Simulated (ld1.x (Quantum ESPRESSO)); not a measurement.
# Pseudopotential generation for fluorine: RRKJ, LDA (PW92)

Do these settings give a usable potential? It is generated, then checked for transferability, scattering, ghosts and hardness.

The numbers are computed with ld1.x (Quantum ESPRESSO) 7.5 (LDA (PW92), scalar-relativistic, spin-unpolarised reference atom).

### 1 The design

The settings as typed:

```
element                 : fluorine (F, Z = 9)
type                    : norm-conserving RRKJ (Kleinman–Bylander form)
frozen core             : [He]
valence charge          : 7
reference configuration : 2s1.5 2p5.5
partial waves           : 2s (bound): rc 0.75 bohr; 2p (bound): rc 0.80 bohr; 3d channel at 0.1 Ry: rc 0.65 bohr
local potential         : all-electron potential smoothed inside 0.55 bohr (lloc = -1)
core correction         : a·sin(br)/r model core inside 0.35 bohr
```

An earlier all-electron run gives the scale for the radii.

All-electron outer shells of the reference configuration (LDA (PW92), scalar-relativistic, ld1.x):

| shell | level (eV) | outermost node (bohr) | outermost maximum (bohr) |
| --- | --- | --- | --- |
| 1s | -659.21 | – | 0.12 |
| 2s | -29.89 | 0.24 | 0.77 |
| 2p | -11.50 | – | 0.71 |

### 2 Generating the potential

F.in reads:

```
 &input
   title='F', zed=9., rel=1, dft='PW', iswitch=3,
   config='[He] 2s1.5 2p5.5 3d-2',
   nld=3, rlderiv=0.90, eminld=-4.0, emaxld=5.0, deld=0.02
 /
 &inputp
   pseudotype=2, tm=.false., lloc=-1, rcloc=0.55,
   nlcc=.true., rcore=0.35,
   file_pseudopw='F.UPF', file_wfcaegen='ae.wfc', file_wfcncgen='nc.wfc', file_beta='beta', file_chi='chi'
 /
3
2S  1  0   1.50   0.00  0.75  0.75  0.0
2P  2  1   5.50   0.00  0.80  0.80  0.0
3D  3  2  -2.00   0.10  0.65  0.65  0.0
 &test
   configts(1)='2s1.5 2p5.5'
 /
```

The run is started by

```sh
$ ld1.x < F.in > F.out
```

Output in F.out (without the banner and most projector matrices):

```text
     Program LD1 v.7.5
     --------------------------- All-electron run ----------------------------

     F
     scalar relativistic calculation

     atomic number is  9.00
     dft =PW   lsd =0 sic =0 latt =0  beta=0.20 tr2=1.0E-14
     Exchange-correlation= PW
                           (   1   4   0   0   0   0   0)
     mesh =1105 r(mesh) =  99.76081 a.u. xmin = -7.00 dx = 0.01250
     1 Ry =  13.60569312 eV, c = 137.03599908

     n l     nl                  e(Ry)          e(Ha)          e(eV)
     1 0     1S 1( 2.00)       -48.4511       -24.2255      -659.2106
     2 0     2S 1( 1.50)        -2.1971        -1.0986       -29.8932
     2 1     2P 1( 5.50)        -0.8453        -0.4227       -11.5014

     final scf error:  1.2E-15 reached in  33 iterations

     Etot =    -197.702408 Ry,     -98.851204 Ha,   -2689.878289 eV

     Ekin =     197.195060 Ry,      98.597530 Ha,    2682.975473 eV
     Encl =    -474.673563 Ry,    -237.336782 Ha,   -6458.262832 eV
     Eh   =      98.972941 Ry,      49.486470 Ha,    1346.595460 eV
     Exc  =     -19.196846 Ry,      -9.598423 Ha,    -261.186390 eV

     normalization and overlap integrals

     s(1S/1S) =  1.000000  <r> =   0.1772  <r2> =    0.0424  r(max) =   0.1154
     s(2S/2S) =  1.000000  <r> =   1.0093  <r2> =    1.2433  r(max) =   0.7713
     s(2P/2P) =  1.000000  <r> =   1.1024  <r2> =    1.6271  r(max) =   0.7066

     ------------------------ End of All-electron run ------------------------

     --------------------- Generating NC pseudopotential ---------------------

      Generating local potential from pseudized AE potential:
      Matching radius rcloc =   0.5500

      Local pseudo, rcloc= 0.550 Estimated cut-off energy=    78.63 Ry

      Computing core charge for nlcc:

       r > 0.35 : true rho core
       r < 0.35 : rho core = a sin(br)/r    a=   9.10  b=   7.48

      Integrated core pseudo-charge :   0.59

      Wfc   2S  rcut= 0.743  Estimated cut-off energy=      222.98 Ry
      This function has    0 nodes for 0 < r <    0.743

      Wfc   2P  rcut= 0.801  Estimated cut-off energy=      271.89 Ry
      This function has    0 nodes for 0 < r <    0.801

      Wfc   3D  rcut= 0.656  Estimated cut-off energy=      513.15 Ry
      This function has    0 nodes for 0 < r <    0.656

     ------------------- End of pseudopotential generation -------------------

     [... the all-electron block is printed once more ...]


     Computing logarithmic derivative in   0.90172
     Computing logarithmic derivative in   0.90172
     Computing the partial wave expansion
     R is outside the sphere for l=    0 j= 0.00
     R is outside the sphere for l=    1 j= 0.00
     R is outside the sphere for l=    2 j= 0.00

     ---------------------- Testing the pseudopotential ----------------------

     F
     scalar relativistic calculation

     atomic number is  9.00   valence charge is  7.00
     dft =PW   lsd =0 sic =0 latt =0  beta=0.20 tr2=1.0E-14
     mesh =1105 r(mesh) =  99.76081 xmin = -7.00 dx = 0.01250

     n l     nl             e AE (Ry)        e PS (Ry)    De AE-PS (Ry)
     1 0     2S   1( 1.50)       -2.19711       -2.19716        0.00005
     2 1     2P   1( 5.50)       -0.84534       -0.84536        0.00002

     eps = 1.0E-15  iter =  4

     Etot =    -197.702408 Ry,     -98.851204 Ha,   -2689.878289 eV
     Etotps =   -48.746131 Ry,     -24.373066 Ha,    -663.224902 eV

     Ekin =      38.930545 Ry,      19.465273 Ha,     529.677051 eV
     Encl =    -118.986684 Ry,     -59.493342 Ha,   -1618.896311 eV
     Ehrt =      42.163561 Ry,      21.081781 Ha,     573.664476 eV
     Ecxc =     -10.386138 Ry,      -5.193069 Ha,    -141.310603 eV
     (Ecc =      -1.170297 Ry,      -0.585148 Ha,     -15.922699 eV)
     Epseu=      -0.467416 Ry,      -0.233708 Ha,      -6.359515 eV

     ---------------------- End of pseudopotential test ----------------------
```

Run time: 1.5 s. Hardware: 1 thread of Neoverse-V2, shared host. This counts the later configuration tests of the new file too.

Partial waves on a coarse radial grid (AE all-electron, PS pseudo):

| r (bohr) | 2p AE | 2p PS |
| --- | --- | --- |
| 0.040 | 0.0288 | 0.0148 |
| 0.080 | 0.0968 | 0.0579 |
| 0.120 | 0.1847 | 0.1255 |
| 0.160 | 0.2802 | 0.2119 |
| 0.200 | 0.3755 | 0.3104 |
| 0.240 | 0.4660 | 0.4134 |
| 0.280 | 0.5488 | 0.5143 |
| 0.320 | 0.6226 | 0.6074 |
| 0.360 | 0.6869 | 0.6887 |
| 0.400 | 0.7416 | 0.7558 |
| 0.440 | 0.7871 | 0.8084 |
| 0.480 | 0.8240 | 0.8472 |
| 0.520 | 0.8529 | 0.8742 |
| 0.560 | 0.8746 | 0.8915 |
| 0.600 | 0.8900 | 0.9017 |
| 0.640 | 0.8996 | 0.9065 |
| 0.680 | 0.9043 | 0.9075 |
| 0.720 | 0.9047 | 0.9057 |
| 0.760 | 0.9013 | 0.9015 |
| 0.800 | 0.8948 | 0.8948 |
| 0.840 | 0.8857 | 0.8857 |
| 0.880 | 0.8742 | 0.8742 |
| 0.920 | 0.8610 | 0.8610 |
| 0.960 | 0.8462 | 0.8462 |
| 1.000 | 0.8302 | 0.8302 |
| 1.040 | 0.8132 | 0.8132 |

[end of part 1 of 2]
